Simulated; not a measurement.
**Molecular dynamics of Na3H8N4, charge -1**

Input file:

```yaml
crystal:
  lattice:
    - [0.0, 4.54524, 5.12224]
    - [3.944546, 0.0, 5.12224]
    - [3.944546, 4.54524, 0.0]
  atoms:
    - { symbol: Na, position: [0.33777961, 0.3738718, 0.15115667] }
    - { symbol: Na, position: [0.83782743, 0.90322802, 0.08626356] }
    - { symbol: Na, position: [0.22279267, 0.14150588, 0.8100312] }
    - { symbol: H, position: [0.81702248, 0.55201226, 0.63575996] }
    - { symbol: H, position: [0.29790484, 0.98358103, 0.25458663] }
    - { symbol: H, position: [0.38794703, 0.66008996, 0.6136535] }
    - { symbol: H, position: [0.8307037, 0.39965444, 0.09909058] }
    - { symbol: H, position: [0.5550528, -0.19277837, 1.03280651] }
    - { symbol: H, position: [0.06906679, 0.59267387, 0.46991504] }
    - { symbol: H, position: [0.94277851, 0.12664293, 0.29742431] }
    - { symbol: H, position: [0.16042763, 0.92154145, 0.66043669] }
    - { symbol: "N", position: [-0.01013272, 0.49605084, 0.47654448] }
    - { symbol: "N", position: [0.46362176, -0.02159979, 0.11156882] }
    - { symbol: "N", position: [0.24536017, 0.74189839, 0.77938205] }
    - { symbol: "N", position: [0.79411626, 0.24470999, 0.21944898] }
total_charge: -1
basis:
  ecutwfc: 420.0
kpoints:
  mp_grid: { grid: [2, 2, 2] }
hamiltonian:
  xc: pbe
scf:
  occupations: { method: fermi_dirac, width: 0.05 }
  lower_state_search: "off"
md:
  timestep: 0.5
  n_steps: 390
  ensemble: nvt_langevin
  temperature: 800.0
  initial_velocities: maxwell_boltzmann
  seed: 837385
  friction: 0.05
```

Launched with:

```bash
$ dft run input.yaml --threads 1 --pin off --max-ram 3072MiB --backend cpu --events-out ev --progress --plain --runs-dir out
```

It goes on from the last frame of an earlier run, with new velocities.

Output, in part (step lines):

```
md step     0: t =     0.00 fs  T =   746.7 K  F+E_penalty+E_count = -6123.51676010 eV  E_kin = 1.447712 eV  (10 SCF iters)
md step     1: t =     0.50 fs  T =   736.8 K  F+E_penalty+E_count = -6123.49623679 eV  E_kin = 1.428662 eV  (8 SCF iters)
md step     2: t =     1.00 fs  T =   675.8 K  F+E_penalty+E_count = -6123.42543421 eV  E_kin = 1.310252 eV  (8 SCF iters)
md step     3: t =     1.50 fs  T =   686.1 K  F+E_penalty+E_count = -6123.33160246 eV  E_kin = 1.330214 eV  (8 SCF iters)
md step     4: t =     2.00 fs  T =   595.8 K  F+E_penalty+E_count = -6123.23117703 eV  E_kin = 1.155240 eV  (8 SCF iters)
md step     5: t =     2.50 fs  T =   558.2 K  F+E_penalty+E_count = -6123.13425308 eV  E_kin = 1.082226 eV  (6 SCF iters)
md step     6: t =     3.00 fs  T =   597.2 K  F+E_penalty+E_count = -6123.05740425 eV  E_kin = 1.157901 eV  (6 SCF iters)
md step     7: t =     3.50 fs  T =   589.0 K  F+E_penalty+E_count = -6123.00387342 eV  E_kin = 1.141982 eV  (7 SCF iters)
[... lines left out ...]
md step   389: t =   194.50 fs  T =   840.6 K  F+E_penalty+E_count = -6123.64642850 eV  E_kin = 1.629850 eV  (7 SCF iters)
md step   390: t =   195.00 fs  T =   784.1 K  F+E_penalty+E_count = -6123.62657596 eV  E_kin = 1.520352 eV  (8 SCF iters)
```

The steps, from the saved trajectory:

```csv
time (fs),T (K),potential energy less start (eV)
0.0,747,0.000
6.5,638,0.229
13.0,828,0.279
19.5,677,0.053
26.0,784,-0.251
32.5,867,-0.264
39.0,482,-0.225
45.5,627,-0.288
52.0,1014,-0.071
58.5,901,-0.066
65.0,769,0.134
71.5,586,0.072
78.0,463,-0.085
84.5,659,-0.186
91.0,609,-0.031
97.5,664,-0.095
104.0,764,-0.380
110.5,469,-0.160
117.0,702,-0.074
123.5,735,-0.065
130.0,692,0.095
136.5,583,-0.067
143.0,695,0.078
149.5,952,0.139
156.0,1042,0.038
162.5,893,-0.179
169.0,541,0.158
175.5,727,-0.054
182.0,664,0.159
188.5,974,-0.017
195.0,784,-0.110
```

All steps were run. A run of 0.2 ps of so small a system gives no equilibrium averages. Limits of this set-up: coarse k mesh, charged cell in a uniform background, uncorrected.

Mean squared displacements from the first frame to the last, about the centre of mass: Na 0.24 Å², H 0.60 Å², N 0.12 Å².

Last frame:

```xyz
15
Lattice="0.0000 4.5452 5.1222 3.9445 0.0000 5.1222 3.9445 4.5452 0.0000" Properties=species:S:1:pos:R:3
Na 1.999 1.996 4.007
Na 4.299 4.230 8.623
Na 3.816 4.262 2.464
H 4.726 6.339 7.089
H 4.779 1.543 6.597
H 5.802 3.619 5.858
H 2.958 3.545 5.687
H 3.357 6.428 2.117
H 4.991 2.119 3.430
H 2.094 4.810 5.377
H 7.291 3.941 5.426
N 4.228 1.887 2.823
N 0.350 2.150 2.218
N 6.313 4.326 5.192
N 1.994 3.756 5.385
```

Run time: 12 min on 1 thread of Arm Neoverse V2 (shared host), peak memory 0.49 GiB.
